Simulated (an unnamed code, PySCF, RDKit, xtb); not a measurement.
# Solving SiCCl2F+, step by step, part 2 of 2

Task: start from the formula SiCCl2F+ (charge +1), draw up candidate structures, narrow them down in stages, and characterise the one that lies lowest at 298.15 K.

xtb, the unnamed code and PySCF; isolated molecules. The steps go on from the part before.

## 11. c145t at CCSD(T)/def2-SVP

Input file input.yaml:

```yaml
basis:
  gaussian:
    orbitals: def2-SVP
crystal:
  periodic: [false, false, false]
  atoms:
    - symbol: C
      position_ang: [0.082040, 0.593602, -0.841497]
    - symbol: Cl
      position_ang: [-1.725463, 0.820220, 1.970101]
    - symbol: Cl
      position_ang: [0.037746, 1.763337, -1.945973]
    - symbol: F
      position_ang: [0.116806, -1.413014, 1.122968]
    - symbol: Si
      position_ang: [-0.468459, -0.022094, 0.705061]
total_charge: 1
magnetization:
  spin_polarized: true
  initial_magnetization: 2
correlation:
  method: ccsd_t
  frozen_orbitals: {F: 1, Si: 5, Cl: 5, C: 1}
scf:
  omitted_lower_state_checks: [cluster_reference]
```

Command:

```
$ dft run input.yaml --threads 1 --pin off --max-ram 2610MiB --events-out events.jsonl --progress --plain --runs-dir runs
```

Output, cut to the lines that bear on the results:

```text
Warning: RAYON_NUM_THREADS=1 ignored (pool sized by the plan → 1); use --threads N
Functional definition: HF
  name "HF"
[...]
757 factors; integrals over basis functions are off by at most 8.1e-4 eV
[...]
mean field -36584.36983355 eV, -1344.4507936064 hartree, gradient 3.4e-6 eV, S^2 2.023303; 0 other end points of the search recorded, 0 dependent functions left out
17 core orbitals not correlated: weight in the atoms' cores, before any rotation towards them, 1.000 or more for the frozen orbitals, at most 0.000 for the correlated occupied ones
reference -36584.36983355 eV, -1344.4507936064 hartree; 15, 13 occupied and 50, 52 virtual orbitals, 757 factors
second order -16.66898533 eV of doubles, -0.00000000 eV of singles
cycle   1  -17.15471611 eV  change   -4.9e-1 eV  update   1.2e-1
[...]
cycle  11  -17.73355117 eV  change   -1.5e-6 eV  update   1.6e-5
perturbative correction -0.49235645 eV, -0.0180937658 hartree
Total energy: -36602.59574116 eV, -1345.1205833573 hartree
Checks for a lower state left out: cluster_reference
```

Wall time 16 s (1 thread of Intel Xeon Platinum 8259CL at 2.50GHz (Skylake/Cascade Lake), shared host); peak memory 0.41 GiB.

For c596a, c031 the log finds that unrestricted Hartree-Fock orbitals lie lower, a sign to watch the closed-shell reference there.

## 12. The ranking

Energies in kcal/mol from c596a; G adds the thermal terms to the CCSD(T)/def2-SVP + MP2/def2-TZVPP - MP2/def2-SVP energy. The columns left of the relaxed level are at the tight-binding geometries.

```
label                  SMILES     spin  r2SCAN-D4/def2-SVP  B3LYP/6-31G*  HF/def2-SVP  MP2/def2-SVP  CCSD(T)/def2-SVP + MP2/def2-TZVPP - MP2/def2-SVP     G  share at equilibrium     T1
c596a  [F][Si][C]([Cl])[Cl] ‡  singlet                 0.0           0.0          0.0           0.0                                               0.0   0.0                59.3 %  0.021
c145t  [F][Si]([Cl])[C][Cl] ‡  triplet                 2.5           2.1        -23.7          -0.8                                              -1.3   0.2                40.7 %  0.023
 c031  [F][C]([Cl])[Si][Cl] ‡  singlet                13.9           8.3          3.7           9.2                                              11.1  12.1               < 0.1 %  0.021
```

‡ marks the bonded skeleton alone, with all bonds drawn single: no Lewis structure was assigned that passes a check against the bond lengths.

Lowest found: c596a, `[F][Si][C]([Cl])[Cl]` ‡, a singlet of point group Cs. Bond lengths: C1–Cl2 1.667 Å, C1–Cl3 1.667 Å, C1–Si5 2.118 Å, F4–Si5 1.599 Å. Angles: Cl2–C1–Cl3 118.8°, Cl2–C1–Si5 120.5°, Cl3–C1–Si5 120.5°, C1–Si5–F4 92.2°.

```xyz
5

C    -1.7067    2.3767   -3.0569
Cl   -0.9234    2.8461   -1.6620
Cl   -1.2140    3.0243   -4.5122
F    -2.5019   -0.2052   -3.1485
Si   -3.3983    1.1057   -2.9640
```

‡ marks the bonded skeleton alone, with all bonds drawn single: no Lewis structure was assigned that passes a check against the bond lengths.

## 13. Density, orbitals and dipole (PBE0/def2-TZVPD)

Input file input.yaml:

```yaml
crystal:
  periodic: [false, false, false]
  atoms:
    - symbol: C
      position_ang: [-1.706712, 2.376670, -3.056920]
    - symbol: Cl
      position_ang: [-0.923351, 2.846110, -1.661952]
    - symbol: Cl
      position_ang: [-1.214045, 3.024317, -4.512175]
    - symbol: F
      position_ang: [-2.501918, -0.205158, -3.148476]
    - symbol: Si
      position_ang: [-3.398268, 1.105684, -2.963985]
basis:
  gaussian:
    orbitals: def2-TZVPD
total_charge: 1
hamiltonian:
  xc: pbe0
output:
  forces: true
  orbitals: {seedname: orbitals}
```

Command:

```
$ dft run input.yaml --threads 1 --pin off --max-ram 2610MiB --events-out events.jsonl --progress --plain --runs-dir runs
```

Output, cut to the lines that bear on the results:

```text
Warning: RAYON_NUM_THREADS=1 ignored (pool sized by the plan → 1); use --threads N
Functional definition: PBE0
  name "PBE0"
[...]
1283 factors; their error is unknown
[...]
mean field -36654.94960525 eV, -1347.0445523756 hartree, gradient 6.4e-5 eV, S^2 0.000000; 0 other end points of the search recorded, 0 dependent functions left out
[...]
reference -36654.94964865 eV, -1347.0445539705 hartree; 31, 31 occupied and 181, 181 virtual orbitals, 1283 factors
Total energy: -36654.94964865 eV, -1347.0445539705 hartree
Atom 0 at    -1.706712     2.376670    -3.056920 Å, force     0.414103     0.322993    -0.022437 eV/Å
Atom 1 at    -0.923351     2.846110    -1.661952 Å, force    -0.374628    -0.204597    -0.724545 eV/Å
Atom 2 at    -1.214045     3.024317    -4.512175 Å, force    -0.224012    -0.296807     0.754415 eV/Å
Atom 3 at    -2.501918    -0.205158    -3.148476 Å, force    -0.326477     0.536357     0.071527 eV/Å
Atom 4 at    -3.398268     1.105684    -2.963985 Å, force     0.511014    -0.357946    -0.078961 eV/Å
Dipole moment:    -0.251106     0.271787     0.045207 e Å
```

Run time: 15 s. Hardware: 1 thread of Intel Xeon Platinum 8259CL at 2.50GHz (Skylake/Cascade Lake), shared host; peak memory 0.57 GiB.

## 14. Frequencies after a tight-binding relaxation (GFN2-xTB)

Input file start.xyz:

```xyz
5
c596a
C     -1.706712     2.376670    -3.056920
Cl    -0.923351     2.846110    -1.661952
Cl    -1.214045     3.024317    -4.512175
F     -2.501918    -0.205158    -3.148476
Si    -3.398268     1.105684    -2.963985
```

Command:

```
$ xtb start.xyz --gfn 2 --ohess tight --chrg 1
```

Output, cut to the lines that bear on the results:

```text
* xtb version 6.7.1
[...]
          :  # basis functions                  38          :
[...]
          :  # electrons                        28          :
[...]
          :  Hamiltonian                  GFN2-xTB          :
[...]
          :  net charge                          1          :
          :  unpaired electrons                  0          :
[...]
   *** convergence criteria satisfied after 15 iterations ***
[...]
   *** GEOMETRY OPTIMIZATION CONVERGED AFTER 10 ITERATIONS ***
[...]
   *** convergence criteria satisfied after 3 iterations ***
[...]
         ::                     SUMMARY                     ::
         :::::::::::::::::::::::::::::::::::::::::::::::::::::
         :: total energy             -17.205414812894 Eh    ::
         :: gradient norm              0.000074545825 Eh/a0 ::
         :: HOMO-LUMO gap              1.423439328519 eV    ::
         ::.................................................::
         :: SCC energy               -17.245426863547 Eh    ::
         :: -> isotropic ES            0.121226084424 Eh    ::
         :: -> anisotropic ES         -0.007017941436 Eh    ::
         :: -> anisotropic XC         -0.013079833100 Eh    ::
         :: -> dispersion             -0.004308048338 Eh    ::
         :: repulsion energy           0.040012050653 Eh    ::
         :: add. restraining           0.000000000000 Eh    ::
         :: total charge               1.000000000000 e     ::
         :::::::::::::::::::::::::::::::::::::::::::::::::::::
[...]
        14        2.0000           -0.6142161             -16.7137 (HOMO)
        15                         -0.5619058             -15.2902 (LUMO)
[...]
     #   Z          covCN         q      C6AA      α(0)
     1   6 C        2.639     0.069    26.439     8.411
     2  17 Cl       1.135     0.188    93.749    14.813
     3  17 Cl       1.135     0.188    93.752    14.813
     4   9 F        0.705    -0.103    10.289     3.787
     5  14 Si       1.629     0.657   174.108    28.067
[...]
          | TOTAL ENERGY              -17.205414812896 Eh   |
          | TOTAL ENTHALPY            -17.189314785941 Eh   |
          | TOTAL FREE ENERGY         -17.228840340427 Eh   |
          | GRADIENT NORM               0.000074435912 Eh/α |
[...]
```

## 15. Electronic excitations (TD-PBE0/def2-SVPD)

An in-house driver calls PySCF's response routines at TD-PBE0/def2-SVPD; it has no typed input.

Output:

```text
coarse grid: 7048 points
cycle   1  E = -1346.1952363885  dE =  8.683e-01  |g| = 7.043e-01  |ddm| = 2.952e+00
cycle   2  E = -1345.7406118817  dE =  4.546e-01  |g| = 1.656e+00  |ddm| = 2.146e+00
cycle   3  E = -1346.3240557362  dE = -5.834e-01  |g| = 6.227e-02  |ddm| = 1.343e+00
cycle   4  E = -1346.3248547594  dE = -7.990e-04  |g| = 3.267e-02  |ddm| = 1.602e-01
cycle   5  E = -1346.3249835954  dE = -1.288e-04  |g| = 1.974e-02  |ddm| = 4.094e-02
cycle   6  E = -1346.3250756727  dE = -9.208e-05  |g| = 1.716e-03  |ddm| = 1.997e-02
cycle   7  E = -1346.3250764009  dE = -7.282e-07  |g| = 4.765e-04  |ddm| = 3.551e-03
final grid: 58232 points
cycle   8  E = -1346.4693916837  dE = -8.779e-06  |g| = 2.811e-03  |ddm| = 2.301e-02
cycle   9  E = -1346.4693862602  dE =  5.424e-06  |g| = 5.360e-03  |ddm| = 8.499e-03
cycle  10  E = -1346.4693938347  dE = -7.575e-06  |g| = 3.501e-04  |ddm| = 5.325e-03
cycle  11  E = -1346.4693938662  dE = -3.152e-08  |g| = 4.550e-05  |ddm| = 6.313e-04
cycle  12  E = -1346.4693938669  dE = -6.530e-10  |g| = 1.844e-05  |ddm| = 1.266e-04
converged SCF energy = -1346.4693938669

Static polarisability (au): isotropic 64.216, principal 44.349 71.767 76.533

Singlet excitations
state   eV       nm        f      main configurations
  1   2.1290    582.4   0.00969   H->L 0.98
  2   4.0489    306.2   0.01482   H-1->L 0.49, H->L+1 0.49
  3   4.0681    304.8   0.01389   H-1->L 0.50, H->L+1 0.48
  4   4.4132    280.9   0.01164   H-2->L 0.97
  5   5.4946    225.6   0.08293   H-3->L 0.90
  6   6.2313    199.0   0.07908   H->L+2 0.81, H-1->L+1 0.09
  7   6.4300    192.8   0.01378   H-1->L+1 0.81, H-4->L 0.14
  8   6.6783    185.7   0.07058   H-2->L+1 0.91

Triplet excitations (Tamm-Dancoff, eV): 1.3812 2.4682 3.7661
```

The roots found:

```
excited state  energy (eV)  strength
            1        2.129    0.0097
            2        4.049    0.0148
            3        4.068    0.0139
            4        4.413    0.0116
            5        5.495    0.0829
            6        6.231    0.0791
            7        6.430    0.0138
            8        6.678    0.0706
```

## 16. NMR shieldings (GIAO PBE0/pcSseg-1)

An in-house driver calls PySCF's response routines at GIAO PBE0/pcSseg-1; it has no typed input.

Output:

```text
coarse grid: 7048 points
cycle   1  E = -1346.7007888972  dE =  9.050e-01  |g| = 7.536e-01  |ddm| = 2.410e+00
cycle   2  E = -1346.1971470740  dE =  5.036e-01  |g| = 1.782e+00  |ddm| = 1.775e+00
cycle   3  E = -1346.8366175034  dE = -6.395e-01  |g| = 7.106e-02  |ddm| = 1.107e+00
cycle   4  E = -1346.8373191795  dE = -7.017e-04  |g| = 4.466e-02  |ddm| = 1.165e-01
cycle   5  E = -1346.8375618121  dE = -2.426e-04  |g| = 2.301e-02  |ddm| = 4.080e-02
cycle   6  E = -1346.8376795502  dE = -1.177e-04  |g| = 2.336e-03  |ddm| = 1.805e-02
cycle   7  E = -1346.8376806917  dE = -1.142e-06  |g| = 5.293e-04  |ddm| = 2.870e-03
final grid: 58232 points
cycle   8  E = -1346.8707721707  dE = -2.184e-05  |g| = 4.176e-03  |ddm| = 1.237e-02
cycle   9  E = -1346.8707657309  dE =  6.440e-06  |g| = 5.993e-03  |ddm| = 7.287e-03
cycle  10  E = -1346.8707747797  dE = -9.049e-06  |g| = 1.407e-03  |ddm| = 5.607e-03
cycle  11  E = -1346.8707751825  dE = -4.028e-07  |g| = 1.717e-04  |ddm| = 1.127e-03
cycle  12  E = -1346.8707751871  dE = -4.540e-09  |g| = 5.711e-05  |ddm| = 1.336e-04
cycle  13  E = -1346.8707751875  dE = -4.734e-10  |g| = 1.250e-05  |ddm| = 4.701e-05
converged SCF energy = -1346.8707751875

GIAO shielding tensors (ppm)
atom      isotropic    diamagn.    paramagn.     s11        s22        s33       span
  0 C     -239.160     260.812    -499.972   -631.581   -178.401     92.503    724.084
  1 Cl    -147.344    1146.826   -1294.170   -931.662   -196.874    686.506   1618.168
  2 Cl    -147.192    1142.994   -1290.186   -930.766   -197.082    686.272   1617.038
  3 F       63.586     469.489    -405.903   -263.700    219.539    234.919    498.619
  4 Si     287.840     870.800    -582.960     -0.904    324.008    540.416    541.320
```

Isotropic shieldings (absolute, not shifts):

```
atoms  shielding (ppm)
   C1           -239.2
  Cl2           -147.3
  Cl3           -147.2
   F4             63.6
  Si5            287.8
```

## 17. One electron fewer at the same geometry (PBE0/def2-TZVPD)

Input file input.yaml:

```yaml
crystal:
  periodic: [false, false, false]
  atoms:
    - {symbol: C, position_ang: [-1.706712, 2.376670, -3.056920]}
    - {symbol: Cl, position_ang: [-0.923351, 2.846110, -1.661952]}
    - {symbol: Cl, position_ang: [-1.214045, 3.024317, -4.512175]}
    - {symbol: F, position_ang: [-2.501918, -0.205158, -3.148476]}
    - {symbol: Si, position_ang: [-3.398268, 1.105684, -2.963985]}
basis:
  gaussian:
    orbitals: def2-TZVPD
total_charge: 2
magnetization:
  spin_polarized: true
  initial_magnetization: 1
hamiltonian:
  xc: {name: PBE0}
```

Command:

```
$ dft run input.yaml --threads 1 --pin off --max-ram 2610MiB --events-out events.jsonl --progress --plain --runs-dir runs
```

Output:

```text
Warning: RAYON_NUM_THREADS=1 ignored (pool sized by the plan → 1); use --threads N
Functional definition: PBE0
  name "PBE0"
  parameter a = 0.25
  parameter kappa = 0.804
  parameter beta = 0.06672455060314922
  exchange = (1 - a)*pbe_x(kappa = kappa, mu = beta*pi^2/3) + a*exact_x
  correlation = pbe_c(beta = beta)
1283 factors; their error is unknown
mean field evaluation 1: about -36621.1532 eV, gradient 7.0e1 eV
mean field evaluation 2: about -36484.2058 eV, gradient 1.8e2 eV
mean field evaluation 4: about -36635.6715 eV, gradient 3.1e1 eV
mean field evaluation 8: about -36639.5860 eV, gradient 1.8e-1 eV
mean field evaluation 16: about -36639.6597 eV, gradient 1.6e-3 eV
mean field -36639.65966175 eV, -1346.4826573161 hartree, gradient 8.8e-5 eV, S^2 0.763084; 0 other end points of the search recorded, 0 dependent functions left out
reference -36639.65969647 eV, -1346.4826585918 hartree; 31, 30 occupied and 181, 182 virtual orbitals, 1283 factors
Total energy: -36639.65969647 eV, -1346.4826585918 hartree
```

Run time: 19 s. Hardware: 1 thread of Intel Xeon Platinum 8259CL at 2.50GHz (Skylake/Cascade Lake), shared host; peak memory 0.69 GiB.

Difference from the parent: 15.29 eV.

## 18. One electron more at the same geometry (PBE0/def2-TZVPD)

Edit input.yaml of step 17 so:

```diff
@@ -11,3 +11,3 @@
     orbitals: def2-TZVPD
-total_charge: 2
+total_charge: 0
 magnetization:
@@ -16,2 +16,4 @@
 hamiltonian:
-  xc: {name: PBE0}
+  xc: pbe0
+scf:
+  lower_state_search: "off"
```

Command:

```
$ dft run input.yaml --threads 1 --pin off --max-ram 2610MiB --events-out events.jsonl --progress --plain --runs-dir runs
```

Output, cut to the lines that bear on the results:

```text
Warning: RAYON_NUM_THREADS=1 ignored (pool sized by the plan → 1); use --threads N
Functional definition: PBE0
  name "PBE0"
[...]
1283 factors; their error is unknown
[...]
mean field -36662.68351716 eV, -1347.3287683960 hartree, gradient 3.0e-6 eV, S^2 0.757863; 0 other end points of the search recorded, 0 dependent functions left out
reference -36662.68356798 eV, -1347.3287702637 hartree; 32, 31 occupied and 180, 181 virtual orbitals, 1283 factors
Total energy: -36662.68356798 eV, -1347.3287702637 hartree
Checks for a lower state left out: stability, starts, cluster_reference, orbital_swaps, neighbouring_geometries, increment
```

It took 15 s on 1 thread of Intel Xeon Platinum 8259CL at 2.50GHz (Skylake/Cascade Lake), shared host; peak memory 0.61 GiB.

Parent less the species with the added electron: 7.73 eV.

## 19. The triplet at the same geometry (PBE0/def2-TZVPD)

Edit input.yaml of step 18 so:

```diff
@@ -9,11 +9,5 @@
 basis:
-  gaussian:
-    orbitals: def2-TZVPD
-total_charge: 0
-magnetization:
-  spin_polarized: true
-  initial_magnetization: 1
-hamiltonian:
-  xc: pbe0
-scf:
-  lower_state_search: "off"
+  gaussian: {orbitals: def2-TZVPD}
+total_charge: 1
+magnetization: {spin_polarized: true, initial_magnetization: 2}
+hamiltonian: {xc: {name: PBE0}}
```

Command:

```
$ dft run input.yaml --threads 1 --pin off --max-ram 2610MiB --events-out events.jsonl --progress --plain --runs-dir runs
```

Output:

```text
Warning: RAYON_NUM_THREADS=1 ignored (pool sized by the plan → 1); use --threads N
Functional definition: PBE0
  name "PBE0"
  parameter a = 0.25
  parameter kappa = 0.804
  parameter beta = 0.06672455060314922
  exchange = (1 - a)*pbe_x(kappa = kappa, mu = beta*pi^2/3) + a*exact_x
  correlation = pbe_c(beta = beta)
1283 factors; their error is unknown
mean field evaluation 1: about -36642.0582 eV, gradient 5.3e1 eV
mean field evaluation 2: about -36588.4760 eV, gradient 1.2e2 eV
mean field evaluation 4: about -36652.8297 eV, gradient 1.0e1 eV
mean field evaluation 8: about -36653.3026 eV, gradient 1.2e-1 eV
mean field evaluation 16: about -36653.3762 eV, gradient 1.5e-3 eV
mean field -36653.37619782 eV, -1346.9867307192 hartree, gradient 3.9e-5 eV, S^2 2.018322; 2 other end points of the search recorded, 0 dependent functions left out
reference -36653.37624618 eV, -1346.9867324964 hartree; 32, 30 occupied and 180, 182 virtual orbitals, 1283 factors
Total energy: -36653.37624618 eV, -1346.9867324964 hartree
```

Run time: 27 s. Hardware: 1 thread of Intel Xeon Platinum 8259CL at 2.50GHz (Skylake/Cascade Lake), shared host; peak memory 0.69 GiB.

It lies 1.57 eV above the singlet.

## 20. Stability of the closed-shell solution (PBE0/def2-SVP)

Input file input.py:

```python
from pyscf import gto, dft

mol = gto.M(
    atom=[
    ('C', (-1.706712, 2.376670, -3.056920)),
    ('Cl', (-0.923351, 2.846110, -1.661952)),
    ('Cl', (-1.214045, 3.024317, -4.512175)),
    ('F', (-2.501918, -0.205158, -3.148476)),
    ('Si', (-3.398268, 1.105684, -2.963985)),
],
    max_memory=1860,
    verbose=3,
    spin=0,
    basis='def2-svp',
    charge=1,
)

mf = dft.RKS(mol, xc='pbe0')
mf = mf.density_fit(auxbasis='def2-universal-jkfit')
mf.grids.level = 3
mf.max_cycle = 100
mf.kernel()
if not mf.converged:
    mf = mf.newton().run(mf.mo_coeff, mf.mo_occ)

energy = mf.e_tot
print('Final energy', energy)
mo_i, mo_e, stable_i, stable_e = mf.stability(internal=True, external=True, return_status=True)
print('stable: internal', stable_i, 'external', stable_e)
```

Command:

```
$ OMP_NUM_THREADS=1 python input.py
```

Output:

```text
converged SCF energy = -1346.44733803339
Final energy -1346.4473380333907
<class 'pyscf.df.df_jk.DFRKS'> wavefunction is stable in the internal stability analysis
<class 'pyscf.df.df_jk.DFRKS'> wavefunction is stable in the real -> complex stability analysis
<class 'pyscf.df.df_jk.DFRKS'> wavefunction is stable in the RHF/RKS -> UHF/UKS stability analysis
stable: internal True external True
```

## 21. Summary of results

What follows sums up all 2 parts.

```
                                               quantity                                                                   value
                                 lowest structure found                                     [F][Si][C]([Cl])[Cl] ‡, singlet, Cs
                                          next finalist               [F][Si]([Cl])[C][Cl] ‡, triplet, 0.2 kcal/mol higher in G
              share at equilibrium, among the finalists                                                                  59.3 %
                                                 funnel  12 starts, 6 minima at GFN2-xTB, 8 screening runs, 4 relaxed, 3 ranked
harmonic wavenumbers, lowest and highest (B3LYP/6-31G*)                                                          8 and 959 cm⁻¹
                    rotational constants, same geometry                                           0.09752, 0.0566, 0.04042 cm⁻¹
                          HOMO energy (PBE0/def2-TZVPD)                                                               -13.22 eV
                          LUMO energy (PBE0/def2-TZVPD)                                                                -9.64 eV
                        HOMO–LUMO gap (PBE0/def2-TZVPD)                                                                 3.58 eV
                  lowest excitation (TD-PBE0/def2-SVPD)                                                     2.13 eV (f = 0.010)
           strongest of the states computed, same level                                                     5.49 eV (f = 0.083)
    lowest triplet excitation, same level, Tamm-Dancoff                                                                 1.38 eV
                             vertical ionisation energy                                                                15.29 eV
         vertical recombination energy (electron added)                                                                 7.73 eV
                          vertical triplet less singlet                                                                +1.57 eV
```

In words: `[F][Si][C]([Cl])[Cl]` ‡ comes out lowest. Its margin of 0.2 kcal/mol is inside the likely error of CCSD(T)/def2-SVP + MP2/def2-TZVPP - MP2/def2-SVP with harmonic terms (about 1.5 kcal/mol), so the order of the first two is not settled. The thermal terms turn the order: in electronic energy alone `[F][Si]([Cl])[C][Cl]` ‡ is lowest. With modes this soft, harmonic terms can't settle so small a difference. r2SCAN-D4/def2-SVP and B3LYP/6-31G* already put its bonding pattern lowest among the structures in one piece; HF/def2-SVP and MP2/def2-SVP favour the triplet [F][Si]([Cl])[C][Cl] ‡. A large T1 diagnostic among the finalists warns that one reference determinant may not suffice. It concerns: the winner; the finalist [F][C]([Cl])[Si][Cl] ‡ (singlet). Lowest found is not proven lowest: the search is finite, and each finalist counts with one conformer.

‡ marks the bonded skeleton alone, with all bonds drawn single: no Lewis structure was assigned that passes a check against the bond lengths.
